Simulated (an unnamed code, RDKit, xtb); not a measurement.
# C4H9BOSi: which of the isomers drawn lies lowest?, part 2 of 2

A sample of isomers of C4H9BOSi is drawn. Aim: find which of them has the lowest free energy at 298.15 K, then its properties. The sample is small against all isomers, and the most stable one of this formula need not be in it.

xtb, the unnamed code and PySCF; isolated molecules. The steps go on from the part before.

## Step 10: c601b at MP2/def2-TZVPP

File input.yaml:

```yaml
crystal:
  periodic: [false, false, false]
  atoms:
    - {symbol: C, position_ang: [1.277940, 1.450707, 0.516331]}
    - {symbol: C, position_ang: [0.100260, 1.328240, -0.118357]}
    - {symbol: C, position_ang: [-2.316940, 0.108568, -0.588506]}
    - {symbol: C, position_ang: [-2.905499, 1.161637, -1.181401]}
    - {symbol: B, position_ang: [-0.852957, 0.080966, -0.029560]}
    - {symbol: O, position_ang: [-0.451176, -1.092630, 0.545712]}
    - {symbol: Si, position_ang: [0.740722, -2.039552, 1.215384]}
    - {symbol: H, position_ang: [1.680745, 0.660506, 1.160365]}
    - {symbol: H, position_ang: [1.899357, 2.349971, 0.438421]}
    - {symbol: H, position_ang: [-0.217115, 2.186692, -0.724516]}
    - {symbol: H, position_ang: [-2.911279, -0.809915, -0.484344]}
    - {symbol: H, position_ang: [-2.383817, 2.114870, -1.322175]}
    - {symbol: H, position_ang: [-3.935501, 1.127081, -1.554474]}
    - {symbol: H, position_ang: [1.972522, -2.010935, 0.375592]}
    - {symbol: H, position_ang: [1.066114, -1.558191, 2.588533]}
    - {symbol: H, position_ang: [0.227144, -3.433488, 1.292432]}
basis:
  gaussian:
    orbitals: def2-TZVPP
correlation:
  method: mp2
  frozen_orbitals: {H: 0, O: 1, Si: 5, B: 1, C: 1}
```

The run is started by

```console
dft run input.yaml --threads 4 --pin off --max-ram 7830MiB --events-out events.jsonl --progress --plain --runs-dir runs
```

The program printed:

```text
Warning: RAYON_NUM_THREADS=4 ignored (pool sized by the plan → 4); use --threads N
Functional definition: HF
  name "HF"
  exchange = exact_x
  correlation = 0
2090 factors; integrals over basis functions are off by at most 1.3e-3 eV
mean field evaluation 1: about -14834.2031 eV, gradient 4.7e1 eV
mean field evaluation 2: about -14834.5496 eV, gradient 4.7e1 eV
mean field evaluation 4: about -14840.0233 eV, gradient 6.1e0 eV
mean field evaluation 8: about -14840.1255 eV, gradient 2.1e-1 eV
mean field evaluation 16: about -14840.1257 eV, gradient 2.0e-6 eV
mean field -14840.12571671 eV, -545.3645610907 hartree, gradient 2.0e-6 eV, S^2 0.000000; 0 other end points of the search recorded, 0 dependent functions left out; unrestricted orbitals would lower it
11 core orbitals not correlated: weight in the atoms' cores, before any rotation towards them, 1.000 or more for the frozen orbitals, at most 0.000 for the correlated occupied ones
reference -14840.12571671 eV, -545.3645610907 hartree; 19, 19 occupied and 324, 324 virtual orbitals, 2090 factors
second order -29.74896720 eV of doubles, -0.00000000 eV of singles
Total energy: -14869.87468391 eV, -546.4578154708 hartree
```

Run time: 10 s. Hardware: 4 threads of Arm Neoverse V1, shared host; peak memory 1.2 GiB.

## Step 11: c979c at CCSD(T)/def2-SVP

File input.yaml:

```yaml
crystal:
  periodic: [false, false, false]
  atoms:
    - {symbol: C, position_ang: [-0.782686, 1.504907, -0.072571]}
    - {symbol: C, position_ang: [0.408223, 2.106179, 0.050493]}
    - {symbol: C, position_ang: [-2.397111, -0.801825, 1.201612]}
    - {symbol: C, position_ang: [-2.270329, -1.722024, 2.167054]}
    - {symbol: B, position_ang: [1.259348, -1.246161, 1.272091]}
    - {symbol: O, position_ang: [0.354075, -1.170683, 0.276306]}
    - {symbol: Si, position_ang: [-1.082072, -0.342613, -0.048579]}
    - {symbol: H, position_ang: [2.200919, -1.993969, 1.128683]}
    - {symbol: H, position_ang: [1.132687, -0.583673, 2.281456]}
    - {symbol: H, position_ang: [-1.508714, -0.791981, -1.403333]}
    - {symbol: H, position_ang: [-1.665772, 2.145793, -0.213379]}
    - {symbol: H, position_ang: [0.516190, 3.196381, 0.018929]}
    - {symbol: H, position_ang: [1.336287, 1.540389, 0.188739]}
    - {symbol: H, position_ang: [-3.359431, -0.274567, 1.122048]}
    - {symbol: H, position_ang: [-3.084392, -1.950684, 2.864337]}
    - {symbol: H, position_ang: [-1.347134, -2.294691, 2.309705]}
basis:
  gaussian: {orbitals: def2-SVP}
correlation: {method: ccsd_t, frozen_orbitals: {H: 0, O: 1, Si: 5, B: 1, C: 1}}
```

The run is started by

```console
dft run input.yaml --threads 4 --pin off --max-ram 7830MiB --events-out events.jsonl --progress --plain --runs-dir runs
```

The program printed, cut to the lines that bear on the results:

```text
Warning: RAYON_NUM_THREADS=4 ignored (pool sized by the plan → 4); use --threads N
[... 2 set-up lines as earlier in the session ...]
[...]
1486 factors; integrals over basis functions are off by at most 1.6e-3 eV
[...]
mean field -14828.89020032 eV, -544.9516634789 hartree, gradient 5.5e-6 eV, S^2 0.000000; 0 other end points of the search recorded, 0 dependent functions left out; unrestricted orbitals would lower it
11 core orbitals not correlated: weight in the atoms' cores, before any rotation towards them, 1.000 or more for the frozen orbitals, at most 0.000 for the correlated occupied ones
reference -14828.89020032 eV, -544.9516634789 hartree; 19, 19 occupied and 117, 117 virtual orbitals, 1486 factors
second order -24.14844034 eV of doubles, -0.00000000 eV of singles
cycle   1  -25.24711376 eV  change    -1.1e0 eV  update   1.2e-1
[...]
cycle   9  -26.18625928 eV  change    9.7e-6 eV  update   2.8e-5
perturbative correction -0.88212253 eV, -0.0324174050 hartree
Total energy: -14855.95858213 eV, -545.9464081627 hartree
```

It took 28 s on 4 threads of Arm Neoverse V1, shared host; peak memory 1.3 GiB.

For c601b, c979c the log finds that unrestricted Hartree-Fock orbitals lie lower, a sign to watch the closed-shell reference there.

## Step 12: Free energies and the winner

Energies in kcal/mol from c601b; G adds the thermal terms to the CCSD(T)/def2-SVP + MP2/def2-TZVPP - MP2/def2-SVP energy. The columns left of the relaxed level are at the tight-binding geometries.

```tsv
label	SMILES	spin	GFN2-xTB	HF/STO-3G	r2SCAN-D4/def2-SVP	B3LYP/def2-SVP	HF/def2-SVP	MP2/def2-SVP	CCSD(T)/def2-SVP + MP2/def2-TZVPP - MP2/def2-SVP	G	share at equilibrium	T1
c601b	C=CB(C=C)O[SiH3]	singlet	0.0	0.0	0.0	0.0	0.0	0.0	0.0	0.0	100.0 %	0.013
c979c	BO[SiH](C=C)C=C	singlet	10.4	2.1	11.1	10.8	10.1	9.4	7.0	7.2	< 0.1 %	0.013
c799a	B[C@@H]1C=CC[SiH2]O1	singlet	7.0	13.2	31.5	38.5	43.5	35.2	36.0	40.8	< 0.1 %	0.012
```

Lowest found: c601b, `C=CB(C=C)O[SiH3]`, a singlet. Bond lengths: C1–C2 1.343 Å, C3–C4 1.344 Å, C2–B5 1.572 Å, C3–B5 1.567 Å, B5–O6 1.367 Å, O6–Si7 1.663 Å, C1–H8 1.096 Å, C1–H9 1.096 Å, C2–H10 1.098 Å, C3–H11 1.099 Å, C4–H12 1.096 Å, C4–H13 1.096 Å, Si7–H14 1.491 Å, Si7–H15 1.491 Å, Si7–H16 1.488 Å. Some angles: C1–C2–B5 125.2°, C4–C3–B5 125.5°, C2–B5–C3 122.2°, C2–B5–O6 121.8°, C3–B5–O6 116.1°, B5–O6–Si7 150.3°, C1–C2–H10 116.3°, B5–C2–H10 118.4°, C2–C1–H8 122.3°, C2–C1–H9 122.6°.

```xyz
16

C     1.2779    1.4507    0.5163
C     0.1003    1.3282   -0.1184
C    -2.3169    0.1086   -0.5885
C    -2.9055    1.1616   -1.1814
B    -0.8530    0.0810   -0.0296
O    -0.4512   -1.0926    0.5457
Si    0.7407   -2.0396    1.2154
H     1.6807    0.6605    1.1604
H     1.8994    2.3500    0.4384
H    -0.2171    2.1867   -0.7245
H    -2.9113   -0.8099   -0.4843
H    -2.3838    2.1149   -1.3222
H    -3.9355    1.1271   -1.5545
H     1.9725   -2.0109    0.3756
H     1.0661   -1.5582    2.5885
H     0.2271   -3.4335    1.2924
```

## Step 13: Summary of results

What follows sums up all 2 parts.

| quantity | value |
| --- | --- |
| lowest structure found | C=CB(C=C)O[SiH3], singlet |
| next finalist | BO[SiH](C=C)C=C, singlet, 7.2 kcal/mol higher in G |
| share at equilibrium, among the finalists | 100.0 % |
| funnel | 19 starts, 17 minima at GFN2-xTB, 7 screening runs, 3 relaxed, 3 ranked |

**Reading.** The search ends on `C=CB(C=C)O[SiH3]`. The margin of 7.2 kcal/mol over the next finalist is beyond the usual error of the last level; it says nothing of structures that weren't ranked. GFN2-xTB, HF/STO-3G, r2SCAN-D4/def2-SVP, B3LYP/def2-SVP, HF/def2-SVP and MP2/def2-SVP already put its bonding pattern lowest among the structures in one piece. 3 minima inside the window were never screened. Lowest found is not proven lowest: the search is finite, and each finalist counts with one conformer. Only 6 drawn patterns were tried, so whole families of isomers are missing, and the result ranks this sample alone. The lowest isomer need not be the one that is made and kept in a bottle, which depends on barriers.
